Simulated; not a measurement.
# Si2C3: candidate structures, part 3 of 4

Aim: relax 2 candidate structures of Si2C3 by the same steps and rank them by energy.

DFT PBE, scalar-relativistic, plane waves, PAW.

### 9 A loose first relaxation (candidate B)

input.yaml, as its differences from that of step 8:

```diff
@@ -29 +29,6 @@
   eigenvalues: true
+relax:
+  adjacent_minimum: "off"
+  f_tol: 0.04
+  max_steps: 70
+  cell: { stress_tol: 0.4 }
```

On the command line:

```bash
$ dft run input.yaml --threads 1 --pin off --max-ram 2560MiB --backend cpu --events-out ev --progress --plain --runs-dir out
```

What it wrote:

```text
Warning: RAYON_NUM_THREADS=1 ignored (pool sized by the plan → 1); use --threads N
[... 9 set-up lines as earlier in the session ...]
Crystal: 10 atoms, lattice volume = 106.876 Å³
Basis set: ecut = 420 eV, 2097 PW (Γ), exchange–correlation on 80×80×80 points (8 copies of the dense FFT grid, shifted against one another)
Bands: 30, of which v1, the nominal top of the filled ones, is band 20 counted from 1 (19 counted from 0)
Symmetry: 12 space group operations
Space group: R-3c (ITA 167), of the structure as read, at distance tolerance 4.7e-5 Å
k-points: 32 of 216
[... 8 set-up lines as earlier in the session ...]
SCF iter   1: F=—  HF=-4035.337856 eV  |F-HF|=—  |Δ(HF+E_count)|=         —  Δρ=5.02e-3  dr2=2.55e-2  ethr=1.77e-3  ⟨swp⟩=6.9  Hψ=5131  notcnv=0  defer=38
preconditioner: auto → Kerker (q_TF=auto, 2.316 Å⁻¹)  [metal: Δε(μ)=0.013 eV  Ē_g=9.927 eV  σ=0.100 eV  W_gap=0.07  n_scr=20 (ndim 8)  ℏωp=22.7 eV  f_vac=0.000  D(μ)=4.88/eV (n_scr^D=52)]
SCF iter   2: F=—  HF=-4035.333044 eV  |F-HF|=—  |Δ(HF+E_count)|=   4.81e-3  Δρ=2.59e-3  dr2=6.43e-3  ethr=6.38e-5  ⟨swp⟩=1.9  Hψ=1753  notcnv=0  defer=47
SCF iter   3: F=—  HF=-4035.332194 eV  |F-HF|=—  |Δ(HF+E_count)|=   8.49e-4  Δρ=3.62e-4  dr2=1.11e-4  ethr=1.61e-5  ⟨swp⟩=2.3  Hψ=1404  notcnv=0  defer=47
SCF iter   4: F=—  HF=-4035.332225 eV  |F-HF|=—  |Δ(HF+E_count)|=   3.12e-5  Δρ=8.72e-5  dr2=8.51e-6  ethr=2.76e-7  ⟨swp⟩=2.4  Hψ=1491  notcnv=0  defer=47
SCF iter   5: F=—  HF=-4035.332231 eV  |F-HF|=—  |Δ(HF+E_count)|=   5.19e-6  Δρ=1.94e-5  dr2=4.60e-7  ethr=2.13e-8  ⟨swp⟩=2.4  Hψ=1509  notcnv=0  defer=47
SCF iter   6: F=-4035.332231 eV  HF=-4035.332231 eV  |F-HF|=2.30e-8  |Δ(HF+E_count)|=   2.42e-7  Δρ=4.29e-6  dr2=2.27e-8  ethr=2.50e-10  ⟨swp⟩=10.4  Hψ=4631  notcnv=0
SCF 1 converged in 6 iterations: F = -4035.332231 eV  dr2 = 2.27e-8
relax step   1: F+E_penalty+E_count = -4035.33223091 eV  Δ(F+E_penalty+E_count) = +0.000e0 eV  max|allowed force component| = 5.484e-1 eV/Å  Δτ_max = 0.0000 Å  P = -15.826 GPa  Ω = 106.876 Å³  (6 SCF iters, dr2 threshold 1.00e-7 eV, accepted)
Crystal: 10 atoms, lattice volume = 101.074 Å³
Basis set: ecut = 420 eV, 1941 PW (Γ), exchange–correlation on 80×80×80 points (8 copies of the dense FFT grid, shifted against one another)
[... 2 set-up lines as earlier in the session ...]
iter 1 solved again at ethr=3.09e-4 eV; its pass at ethr=3.10e-3 eV (dr2=1.24e-1 eV) is discarded
SCF iter   1: F=—  HF=-4035.936589 eV  |F-HF|=—  |Δ(HF+E_count)|=         —  Δρ=1.22e-2  dr2=1.24e-1  ethr=3.09e-4  ⟨swp⟩=1.8  Hψ=5408  notcnv=0
preconditioner: auto → Kerker (q_TF=auto, 2.338 Å⁻¹)  [metal: Δε(μ)=0.007 eV  Ē_g=10.318 eV  σ=0.100 eV  W_gap=0.04  n_scr=20 (ndim 8)  ℏωp=23.4 eV  f_vac=0.000  D(μ)=4.38/eV (n_scr^D=34)]
SCF iter   2: F=—  HF=-4035.907540 eV  |F-HF|=—  |Δ(HF+E_count)|=   2.90e-2  Δρ=6.02e-3  dr2=3.09e-2  ethr=3.09e-4  ⟨swp⟩=1.5  Hψ=1160  notcnv=0
SCF iter   3: F=—  HF=-4035.898472 eV  |F-HF|=—  |Δ(HF+E_count)|=   9.07e-3  Δρ=8.35e-4  dr2=6.99e-4  ethr=7.71e-5  ⟨swp⟩=2.8  Hψ=1683  notcnv=0
SCF iter   4: F=—  HF=-4035.898575 eV  |F-HF|=—  |Δ(HF+E_count)|=   1.03e-4  Δρ=1.90e-4  dr2=4.66e-5  ethr=1.75e-6  ⟨swp⟩=2.1  Hψ=1560  notcnv=0
SCF iter   5: F=—  HF=-4035.898593 eV  |F-HF|=—  |Δ(HF+E_count)|=   1.73e-5  Δρ=3.89e-5  dr2=2.32e-6  ethr=1.17e-7  ⟨swp⟩=2.8  Hψ=1651  notcnv=0
SCF iter   6: F=-4035.898594 eV  HF=-4035.898594 eV  |F-HF|=3.94e-8  |Δ(HF+E_count)|=   1.00e-6  Δρ=8.21e-6  dr2=7.50e-8  ethr=2.50e-9  ⟨swp⟩=7.3  Hψ=4675  notcnv=0
SCF 2 converged in 6 iterations: F = -4035.898594 eV  dr2 = 7.50e-8
relax step   2: F+E_penalty+E_count = -4035.89859362 eV  Δ(F+E_penalty+E_count) = -5.664e-1 eV  max|allowed force component| = 6.572e-1 eV/Å  Δτ_max = 0.0301 Å  P = -8.317 GPa  Ω = 101.074 Å³  energy of the carried Pulay correction = +1.032e-2 eV  (6 SCF iters, dr2 threshold 1.00e-6 eV, accepted)
Crystal: 10 atoms, lattice volume = 94.828 Å³
Basis set: ecut = 420 eV, 1863 PW (Γ), exchange–correlation on 80×80×80 points (8 copies of the dense FFT grid, shifted against one another)
iter 1 solved again at ethr=6.89e-4 eV; its pass at ethr=3.10e-3 eV (dr2=2.76e-1 eV) is discarded
SCF iter   1: F=—  HF=-4036.449065 eV  |F-HF|=—  |Δ(HF+E_count)|=         —  Δρ=1.93e-2  dr2=2.74e-1  ethr=6.89e-4  ⟨swp⟩=2.2  Hψ=5992  notcnv=0
preconditioner: auto → Kerker (q_TF=auto, 2.363 Å⁻¹)  [metal: Δε(μ)=0.082 eV  Ē_g=10.742 eV  σ=0.100 eV  W_gap=0.40  n_scr=14 (ndim 8)  ℏωp=24.1 eV  f_vac=0.000  D(μ)=3.54/eV (n_scr^D=26)]
SCF iter   2: F=—  HF=-4036.387487 eV  |F-HF|=—  |Δ(HF+E_count)|=   6.16e-2  Δρ=1.00e-2  dr2=7.59e-2  ethr=6.86e-4  ⟨swp⟩=1.0  Hψ=960  notcnv=0
SCF iter   3: F=—  HF=-4036.365359 eV  |F-HF|=—  |Δ(HF+E_count)|=   2.21e-2  Δρ=1.15e-3  dr2=9.88e-4  ethr=1.90e-4  ⟨swp⟩=2.6  Hψ=1635  notcnv=0
SCF iter   4: F=—  HF=-4036.365504 eV  |F-HF|=—  |Δ(HF+E_count)|=   1.45e-4  Δρ=2.47e-4  dr2=6.04e-5  ethr=2.47e-6  ⟨swp⟩=2.2  Hψ=1564  notcnv=0
SCF iter   5: F=—  HF=-4036.365526 eV  |F-HF|=—  |Δ(HF+E_count)|=   2.21e-5  Δρ=4.59e-5  dr2=2.88e-6  ethr=1.51e-7  ⟨swp⟩=2.6  Hψ=1632  notcnv=0
SCF iter   6: F=-4036.365527 eV  HF=-4036.365527 eV  |F-HF|=1.82e-8  |Δ(HF+E_count)|=   7.35e-7  Δρ=9.22e-6  dr2=1.05e-7  ethr=2.50e-9  ⟨swp⟩=7.7  Hψ=4690  notcnv=0
SCF 3 converged in 6 iterations: F = -4036.365527 eV  dr2 = 1.05e-7
relax step   3: F+E_penalty+E_count = -4036.36552657 eV  Δ(F+E_penalty+E_count) = -4.669e-1 eV  max|allowed force component| = 3.622e-1 eV/Å  Δτ_max = 0.0717 Å  P = +1.878 GPa  Ω = 94.828 Å³  energy of the carried Pulay correction = +2.210e-2 eV  (6 SCF iters, dr2 threshold 1.00e-6 eV, accepted)
Crystal: 10 atoms, lattice volume = 92.289 Å³
Basis set: ecut = 420 eV, 1819 PW (Γ), exchange–correlation on 80×80×80 points (8 copies of the dense FFT grid, shifted against one another)
iter 1 solved again at ethr=2.46e-4 eV; its pass at ethr=3.10e-3 eV (dr2=9.84e-2 eV) is discarded
SCF iter   1: F=—  HF=-4036.467576 eV  |F-HF|=—  |Δ(HF+E_count)|=         —  Δρ=1.25e-2  dr2=9.80e-2  ethr=2.46e-4  ⟨swp⟩=2.2  Hψ=5994  notcnv=0
preconditioner: auto → Kerker (q_TF=auto, 2.373 Å⁻¹)  [metal: Δε(μ)=0.021 eV  Ē_g=10.800 eV  σ=0.100 eV  W_gap=0.12  n_scr=14 (ndim 8)  ℏωp=24.4 eV  f_vac=0.000  D(μ)=5.01/eV (n_scr^D=58)]
SCF iter   2: F=—  HF=-4036.449096 eV  |F-HF|=—  |Δ(HF+E_count)|=   1.85e-2  Δρ=6.77e-3  dr2=2.96e-2  ethr=2.45e-4  ⟨swp⟩=1.0  Hψ=960  notcnv=0
SCF iter   3: F=—  HF=-4036.441993 eV  |F-HF|=—  |Δ(HF+E_count)|=   7.10e-3  Δρ=6.59e-4  dr2=2.44e-4  ethr=7.41e-5  ⟨swp⟩=2.7  Hψ=1598  notcnv=0
SCF iter   4: F=—  HF=-4036.442055 eV  |F-HF|=—  |Δ(HF+E_count)|=   6.18e-5  Δρ=1.16e-4  dr2=1.12e-5  ethr=6.09e-7  ⟨swp⟩=2.6  Hψ=1583  notcnv=0
iter 5 did not close the SCF: its close was put off for the readings that it lacked (scf_convergence_deferred on its scf_iter line)
SCF iter   5: F=-4036.442060 eV  HF=-4036.442059 eV  |F-HF|=1.38e-7  |Δ(HF+E_count)|=   4.42e-6  Δρ=2.27e-5  dr2=3.79e-7  ethr=2.80e-8  ⟨swp⟩=2.1  Hψ=1616  notcnv=0
SCF iter   6: F=-4036.442060 eV  HF=-4036.442060 eV  |F-HF|=4.68e-10  |Δ(HF+E_count)|=   1.92e-7  Δρ=2.60e-6  dr2=7.31e-9  ethr=9.48e-10  ⟨swp⟩=4.0  Hψ=4308  notcnv=0
SCF 4 converged in 6 iterations: F = -4036.442060 eV  dr2 = 7.31e-9
relax step   4: F+E_penalty+E_count = -4036.44205958 eV  Δ(F+E_penalty+E_count) = -7.653e-2 eV  max|allowed force component| = 3.700e-1 eV/Å  Δτ_max = 0.0562 Å  P = +6.088 GPa  Ω = 92.289 Å³  energy of the carried Pulay correction = +2.710e-2 eV  (6 SCF iters, dr2 threshold 1.00e-6 eV, accepted)
Crystal: 10 atoms, lattice volume = 94.369 Å³
Basis set: ecut = 420 eV, 1861 PW (Γ), exchange–correlation on 80×80×80 points (8 copies of the dense FFT grid, shifted against one another)
iter 1 solved again at ethr=5.68e-5 eV; its pass at ethr=3.10e-3 eV (dr2=2.27e-2 eV) is discarded
SCF iter   1: F=—  HF=-4036.516412 eV  |F-HF|=—  |Δ(HF+E_count)|=         —  Δρ=6.60e-3  dr2=2.21e-2  ethr=5.68e-5  ⟨swp⟩=1.8  Hψ=5374  notcnv=0
preconditioner: auto → Kerker (q_TF=auto, 2.365 Å⁻¹)  [metal: Δε(μ)=0.025 eV  Ē_g=10.577 eV  σ=0.100 eV  W_gap=0.14  n_scr=14 (ndim 8)  ℏωp=24.2 eV  f_vac=0.000  D(μ)=5.05/eV (n_scr^D=58)]
SCF iter   2: F=—  HF=-4036.513220 eV  |F-HF|=—  |Δ(HF+E_count)|=   3.19e-3  Δρ=3.61e-3  dr2=7.16e-3  ethr=5.52e-5  ⟨swp⟩=1.0  Hψ=960  notcnv=0
SCF iter   3: F=—  HF=-4036.511732 eV  |F-HF|=—  |Δ(HF+E_count)|=   1.49e-3  Δρ=3.68e-4  dr2=1.02e-4  ethr=1.79e-5  ⟨swp⟩=2.0  Hψ=1587  notcnv=0
SCF iter   4: F=—  HF=-4036.511752 eV  |F-HF|=—  |Δ(HF+E_count)|=   1.97e-5  Δρ=7.50e-5  dr2=4.36e-6  ethr=2.55e-7  ⟨swp⟩=2.0  Hψ=1605  notcnv=0
iter 5 did not close the SCF: its close was put off for the readings that it lacked (scf_convergence_deferred on its scf_iter line)
SCF iter   5: F=-4036.511754 eV  HF=-4036.511754 eV  |F-HF|=7.76e-8  |Δ(HF+E_count)|=   1.49e-6  Δρ=1.47e-5  dr2=1.56e-7  ethr=1.09e-8  ⟨swp⟩=2.4  Hψ=1652  notcnv=0
SCF iter   6: F=-4036.511754 eV  HF=-4036.511754 eV  |F-HF|=1.54e-9  |Δ(HF+E_count)|=   1.08e-7  Δρ=2.82e-6  dr2=9.79e-9  ethr=3.91e-10  ⟨swp⟩=3.2  Hψ=3717  notcnv=0
SCF 5 converged in 6 iterations: F = -4036.511754 eV  dr2 = 9.79e-9
relax step   5: F+E_penalty+E_count = -4036.51175372 eV  Δ(F+E_penalty+E_count) = -6.969e-2 eV  max|allowed force component| = 9.355e-2 eV/Å  Δτ_max = 0.0452 Å  P = +1.216 GPa  Ω = 94.369 Å³  energy of the carried Pulay correction = +2.299e-2 eV  (6 SCF iters, dr2 threshold 1.00e-6 eV, accepted)
Crystal: 10 atoms, lattice volume = 95.071 Å³
iter 1 solved again at ethr=1.62e-5 eV; its pass at ethr=3.10e-3 eV (dr2=6.49e-3 eV) is discarded
SCF iter   1: F=—  HF=-4036.516027 eV  |F-HF|=—  |Δ(HF+E_count)|=         —  Δρ=2.67e-3  dr2=6.74e-3  ethr=1.62e-5  ⟨swp⟩=2.2  Hψ=4930  notcnv=0
preconditioner: auto → Kerker (q_TF=auto, 2.362 Å⁻¹)  [metal: Δε(μ)=0.022 eV  Ē_g=10.523 eV  σ=0.100 eV  W_gap=0.12  n_scr=14 (ndim 8)  ℏωp=24.1 eV  f_vac=0.000  D(μ)=4.94/eV (n_scr^D=58)]
SCF iter   2: F=—  HF=-4036.514577 eV  |F-HF|=—  |Δ(HF+E_count)|=   1.45e-3  Δρ=1.50e-3  dr2=2.30e-3  ethr=1.62e-5  ⟨swp⟩=1.0  Hψ=960  notcnv=0
SCF iter   3: F=—  HF=-4036.513883 eV  |F-HF|=—  |Δ(HF+E_count)|=   6.94e-4  Δρ=1.70e-4  dr2=2.40e-5  ethr=5.75e-6  ⟨swp⟩=2.2  Hψ=1406  notcnv=0
SCF iter   4: F=—  HF=-4036.513891 eV  |F-HF|=—  |Δ(HF+E_count)|=   8.05e-6  Δρ=3.26e-5  dr2=1.40e-6  ethr=6.00e-8  ⟨swp⟩=2.7  Hψ=1685  notcnv=0
iter 5 did not close the SCF: its close was put off for the readings that it lacked (scf_convergence_deferred on its scf_iter line)
SCF iter   5: F=-4036.513891 eV  HF=-4036.513891 eV  |F-HF|=7.35e-9  |Δ(HF+E_count)|=   2.64e-7  Δρ=7.46e-6  dr2=5.45e-8  ethr=3.51e-9  ⟨swp⟩=2.7  Hψ=1633  notcnv=0
SCF iter   6: F=-4036.513891 eV  HF=-4036.513891 eV  |F-HF|=6.60e-10  |Δ(HF+E_count)|=   1.34e-8  Δρ=1.38e-6  dr2=1.51e-9  ethr=1.36e-10  ⟨swp⟩=2.2  Hψ=3435  notcnv=0
SCF 6 converged in 6 iterations: F = -4036.513891 eV  dr2 = 1.51e-9
relax step   6: F+E_penalty+E_count = -4036.51389090 eV  Δ(F+E_penalty+E_count) = -2.137e-3 eV  max|allowed force component| = 6.076e-2 eV/Å  Δτ_max = 0.0143 Å  P = +0.003 GPa  Ω = 95.071 Å³  energy of the carried Pulay correction = +2.163e-2 eV  (6 SCF iters, dr2 threshold 1.00e-6 eV, accepted)
Crystal: 10 atoms, lattice volume = 95.015 Å³
iter 1 solved again at ethr=2.21e-6 eV; its pass at ethr=3.10e-3 eV (dr2=8.84e-4 eV) is discarded
SCF iter   1: F=—  HF=-4036.515718 eV  |F-HF|=—  |Δ(HF+E_count)|=         —  Δρ=1.11e-3  dr2=9.35e-4  ethr=2.21e-6  ⟨swp⟩=2.5  Hψ=4975  notcnv=0
preconditioner: auto → Kerker (q_TF=auto, 2.362 Å⁻¹)  [metal: Δε(μ)=0.018 eV  Ē_g=10.521 eV  σ=0.100 eV  W_gap=0.10  n_scr=14 (ndim 8)  ℏωp=24.1 eV  f_vac=0.000  D(μ)=4.93/eV (n_scr^D=56)]
SCF iter   2: F=—  HF=-4036.515543 eV  |F-HF|=—  |Δ(HF+E_count)|=   1.75e-4  Δρ=6.31e-4  dr2=3.24e-4  ethr=2.21e-6  ⟨swp⟩=1.0  Hψ=960  notcnv=0
SCF iter   3: F=—  HF=-4036.515453 eV  |F-HF|=—  |Δ(HF+E_count)|=   9.02e-5  Δρ=5.30e-5  dr2=1.48e-6  ethr=8.11e-7  ⟨swp⟩=2.6  Hψ=1537  notcnv=0
iter 4 did not close the SCF: its close was put off for the readings that it lacked (scf_convergence_deferred on its scf_iter line)
SCF iter   4: F=-4036.515453 eV  HF=-4036.515453 eV  |F-HF|=1.41e-8  |Δ(HF+E_count)|=   1.69e-7  Δρ=7.48e-6  dr2=7.49e-8  ethr=3.70e-9  ⟨swp⟩=2.6  Hψ=1588  notcnv=0
iter 5 did not close the SCF: its close was put off for the readings that it lacked (scf_convergence_deferred on its scf_iter line)
SCF iter   5: F=-4036.515453 eV  HF=-4036.515453 eV  |F-HF|=8.40e-10  |Δ(HF+E_count)|=   6.79e-9  Δρ=1.82e-6  dr2=2.80e-9  ethr=1.87e-10  ⟨swp⟩=2.5  Hψ=1548  notcnv=0
SCF iter   6: F=-4036.515453 eV  HF=-4036.515453 eV  |F-HF|=2.64e-11  |Δ(HF+E_count)|=   1.15e-9  Δρ=3.22e-7  dr2=9.98e-11  ethr=7.01e-12  ⟨swp⟩=1.8  Hψ=3096  notcnv=0
SCF 7 converged in 6 iterations: F = -4036.515453 eV  dr2 = 9.98e-11
relax step   7: F+E_penalty+E_count = -4036.51545289 eV  Δ(F+E_penalty+E_count) = -1.562e-3 eV  max|allowed force component| = 1.124e-2 eV/Å  Δτ_max = 0.0050 Å  P = -0.106 GPa  Ω = 95.015 Å³  energy of the carried Pulay correction = +2.174e-2 eV  (6 SCF iters, dr2 threshold 7.76e-7 eV, accepted)
Basis set: ecut = 420 eV, 1861 PW (Γ), exchange–correlation on 72×72×72 points (8 copies of the dense FFT grid, shifted against one another)
[... 1 set-up line as earlier in the session ...]
iter 1 solved again at ethr=2.34e-7 eV; its pass at ethr=3.10e-3 eV (dr2=9.36e-5 eV) is discarded
SCF iter   1: F=—  HF=-4036.508503 eV  |F-HF|=—  |Δ(HF+E_count)|=         —  Δρ=2.68e-4  dr2=8.23e-6  ethr=2.34e-7  ⟨swp⟩=3.0  Hψ=7804  notcnv=0
preconditioner: auto → Kerker (q_TF=auto, 2.362 Å⁻¹)  [metal: Δε(μ)=0.019 eV  Ē_g=10.523 eV  σ=0.100 eV  W_gap=0.10  n_scr=14 (ndim 8)  ℏωp=24.1 eV  f_vac=0.000  D(μ)=4.93/eV (n_scr^D=56)]
SCF iter   2: F=—  HF=-4036.508581 eV  |F-HF|=—  |Δ(HF+E_count)|=   7.81e-5  Δρ=1.42e-4  dr2=2.11e-6  ethr=2.06e-8  ⟨swp⟩=2.0  Hψ=1603  notcnv=0
SCF iter   3: F=—  HF=-4036.508595 eV  |F-HF|=—  |Δ(HF+E_count)|=   1.37e-5  Δρ=8.08e-6  dr2=1.53e-8  ethr=5.28e-9  ⟨swp⟩=2.0  Hψ=1604  notcnv=0
iter 4 did not close the SCF: its close was put off for the readings that it lacked (scf_convergence_deferred on its scf_iter line)
SCF iter   4: F=-4036.508595 eV  HF=-4036.508595 eV  |F-HF|=3.77e-11  |Δ(HF+E_count)|=   2.76e-8  Δρ=4.00e-7  dr2=7.05e-11  ethr=3.81e-11  ⟨swp⟩=2.0  Hψ=1591  notcnv=0
iter 5 did not close the SCF: its close was put off for the readings that it lacked (scf_convergence_deferred on its scf_iter line)
SCF iter   5: F=-4036.508595 eV  HF=-4036.508595 eV  |F-HF|=2.73e-12  |Δ(HF+E_count)|=  3.64e-11  Δρ=8.85e-8  dr2=8.54e-12  ethr=1.00e-12  ⟨swp⟩=1.0  Hψ=960  notcnv=0
SCF iter   6: F=-4036.508595 eV  HF=-4036.508595 eV  |F-HF|=4.55e-13  |Δ(HF+E_count)|=  2.27e-12  Δρ=2.30e-8  dr2=6.33e-13  ethr=1.00e-12  ⟨swp⟩=2.2  Hψ=2359  notcnv=0
SCF 8 converged in 6 iterations: F = -4036.508595 eV  dr2 = 6.33e-13
relax step   8: F+E_penalty+E_count = -4036.50859480 eV  Δ(F+E_penalty+E_count) = +6.858e-3 eV  max|allowed force component| = 1.088e-2 eV/Å  Δτ_max = 0.0000 Å  P = -0.248 GPa  Ω = 95.015 Å³  stress off target by 3.51e-1 GPa  SCF on the basis re-selected at this cell (its energy is not comparable with the rows above)  (6 SCF iters)
basis re-selected at this cell: Δ(F+E_penalty+E_count) = +6.858e-3 eV, ΔP = -0.142 GPa vs the last step (what re-selecting the basis moved, of the pressure what is left beyond the Pulay correction that the steps carried, after the strain that the cell walked since its last selection, with what the two solves' SCF thresholds leave and, on support functions, any second-order correction that the steps lacked; it is no measure of the basis error at this ecutwfc). The dense FFT grid was sized anew with the basis: this SCF ran on 36×36×36 points, the steps before it on 40×40×40, so part of this shift can come from that change (see relax.cell in the input reference). This SCF's stress stands 3.51e-1 GPa from its target on what of the cell is left free (relax.cell.stress_tol is 4.00e-1 GPa) and its largest allowed force component is 1.09e-2 eV/Å (relax.f_tol is 4.00e-2 eV/Å): within both
SCF converged after 6 iterations
Free energy (F): -4036.508595 eV
Harris-Foulkes:  -4036.508595 eV  (|F-HF|=4.55e-13)
Internal energy: -4036.483954 eV  (E = F + TS)
E sigma→0 (E₀):  -4036.496274 eV
Entropy (-TS):   -0.024641 eV (-2.464 meV/atom)
Fermi energy:    9.951968 eV
--- Per-component energies (eV) ---
  E_band       = 149.909663
  E_kinetic    = 698.242993
  E_local      = -454.731476  (includes V_loc(G=0)·N_el)
  E_nonlocal   = 261.420840
  E_hartree    = 119.061385
  E_xc         = -511.955605
  E_vxc        = -548.700129  (∫ρ·V_xc dr)
  E_paw        = -2642.133495  (= ΣΔE_a)
  E_vpaw       = -44.445378  (= ΣTr[D̂ρ^β])
  E_aug_tail   = 0.000055  (compensation charges beyond the density's cutoff)
  E_ewald      = -1506.388650
  E_smearing   = -0.024641  (= −TS)
  E_closure    = -0.000000  (closes the sum)
  Σ components = -4036.508595   (vs F -4036.508595, Δ=0.00e0)
--- Forces (eV/Å), atoms counted from 1 ---
  atom   1  Si     0.00000000    -0.00000000     0.01087606
  atom   2  Si     0.00000000     0.00000000    -0.01087606
  atom   3  Si     0.00000000     0.00000000    -0.01087606
  atom   4  Si     0.00000000    -0.00000000     0.01087606
  atom   5  C      0.00363716     0.00000000    -0.00000000
  atom   6  C     -0.00181858     0.00314988     0.00000000
  atom   7  C     -0.00181858    -0.00314988    -0.00000000
  atom   8  C     -0.00363716    -0.00000000     0.00000000
  atom   9  C      0.00181858    -0.00314988    -0.00000000
  atom  10  C      0.00181858     0.00314988     0.00000000
  max |Σ_I F_I| component: 4.16e-17 eV/Å
--- Stress (GPa, compression-positive) ---
       -0.196156       0.000000      -0.000000
        0.000000      -0.196156      -0.000000
       -0.000000      -0.000000      -0.351369
  P = ⅓ Tr σ = -0.2479 GPa (-2.479 kbar)
--- Band table (eV; the first three rows and the last of 32) ---
  k-point 0: bands = ["-6.3053", "-0.6411", "-0.6411", "0.0149", "0.0149", "0.0316", "0.8597", "0.8990", "3.1611", "3.1611", "3.7347", "4.6647", "4.8438", "5.0174", "5.0174", "9.2349", "9.2349", "9.2442", "9.2442", "11.5049", "11.5049", "11.6127", "11.6127", "13.2844", "15.2043", "16.1656", "16.2057", "18.7944", "18.7944", "18.9154"]
  k-point 1: bands = ["-6.1080", "-1.7279", "-0.8018", "-0.4012", "-0.0157", "0.1593", "1.4264", "1.4912", "2.4199", "3.6104", "3.8077", "4.9640", "5.0797", "5.9424", "6.2180", "8.0878", "8.2372", "9.5208", "9.6000", "10.4472", "11.3933", "11.6360", "11.8027", "13.0025", "15.3153", "16.3641", "16.5470", "18.4475", "18.6270", "18.7091"]
  k-point 2: bands = ["-5.5205", "-3.2584", "-0.9564", "-0.7668", "-0.1070", "0.1263", "1.4578", "1.8496", "2.6828", "3.7293", "4.8610", "6.2649", "6.2843", "6.5731", "6.8302", "7.6630", "7.8803", "8.5522", "9.3325", "9.6223", "10.9597", "11.2641", "11.5905", "12.2655", "15.5239", "16.1077", "16.1500", "17.3347", "17.9814", "18.1951"]
  k-point 31: bands = ["-4.4715", "-4.4715", "-0.6335", "-0.6335", "-0.6335", "-0.6335", "1.1143", "1.1143", "5.2293", "5.2293", "5.2293", "5.2293", "5.6111", "5.6111", "9.0362", "9.0362", "9.0362", "9.0362", "9.2869", "9.2869", "10.4278", "10.4278", "10.4278", "10.4278", "14.3610", "14.3610", "16.5958", "16.5958", "18.3550", "18.3550"]
--- Relaxed structure (7 steps of the walk, 7 accepted, 1 SCFs on fresh bases) ---
  F+E_penalty+E_count = -4036.50859480 eV   max|allowed force component| = 1.088e-2 eV/Å   (the final SCF, on the basis selected at the relaxed cell)
  cell:  # Å, volume = 95.0149 Å³
    - [2.587702380150994, 1.4940106657628118, 4.096119351354754]
    - [-2.587702380150994, 1.4940106657628118, 4.096119351354754]
    - [-3.3324790448917146e-34, -2.988021331525623, 4.096119351354754]
  atoms:
    - { symbol: Si, position: [0.8527443638114794, 0.8527443638114794, 0.8527443638114794] }
    - { symbol: Si, position: [0.6472556361885203, 0.6472556361885203, 0.6472556361885204] }
    - { symbol: Si, position: [0.14725563618852064, 0.14725563618852064, 0.14725563618852067] }
    - { symbol: Si, position: [0.3527443638114793, 0.3527443638114793, 0.35274436381147933] }
    - { symbol: C, position: [0.08569563514579648, 0.41430436485420363, 0.75] }
    - { symbol: C, position: [0.75, 0.08569563514579648, 0.4143043648542036] }
    - { symbol: C, position: [0.4143043648542035, 0.75, 0.08569563514579648] }
    - { symbol: C, position: [0.9143043648542035, 0.5856956351457964, 0.25000000000000006] }
    - { symbol: C, position: [0.25, 0.9143043648542035, 0.5856956351457964] }
    - { symbol: C, position: [0.5856956351457965, 0.25, 0.9143043648542035] }
```

It took 53 s on 1 thread of Arm Neoverse V2, shared host; peak memory 0.4 GiB.

Step by step:

| step | E - E(step 1) (eV/cell) | largest force component (eV/Å) | pressure (GPa) | volume (Å³) |
| --- | --- | --- | --- | --- |
| 1 | 0.0000 | 0.5484 | -15.83 | 106.88 |
| 2 | -0.5664 | 0.6572 | -8.32 | 101.07 |
| 3 | -1.0333 | 0.3622 | 1.88 | 94.83 |
| 4 | -1.1098 | 0.3700 | 6.09 | 92.29 |
| 5 | -1.1795 | 0.0936 | 1.22 | 94.37 |
| 6 | -1.1817 | 0.0608 | 0.00 | 95.07 |
| 7 | -1.1832 | 0.0112 | -0.11 | 95.01 |
| 8 | -1.1764 | 0.0109 | -0.25 | 95.01 |

Step 1 is the start. Step 8 repeats the geometry before it on a plane-wave basis chosen anew for that cell, so its energy need not be comparable with the rows above.

Lengths and angles in the start's conventional setting:

|  | before | after | change |
| --- | --- | --- | --- |
| a (Å) | 5.138 | 5.175 | +0.7 % |
| b (Å) | 5.138 | 5.175 | +0.7 % |
| c (Å) | 14.027 | 12.288 | -12.4 % |
| volume (Å³/atom) | 10.69 | 9.50 | -11.1 % |
| shortest distance (Å) | 2.002 | 1.890 | -5.6 % |
| space group (0.01 Å) | R-3c | R-3c | same |

Forces and stress were held to the start's 12 operations: a distortion of lower symmetry was not tested.

(Continued in part 4 of 4.)
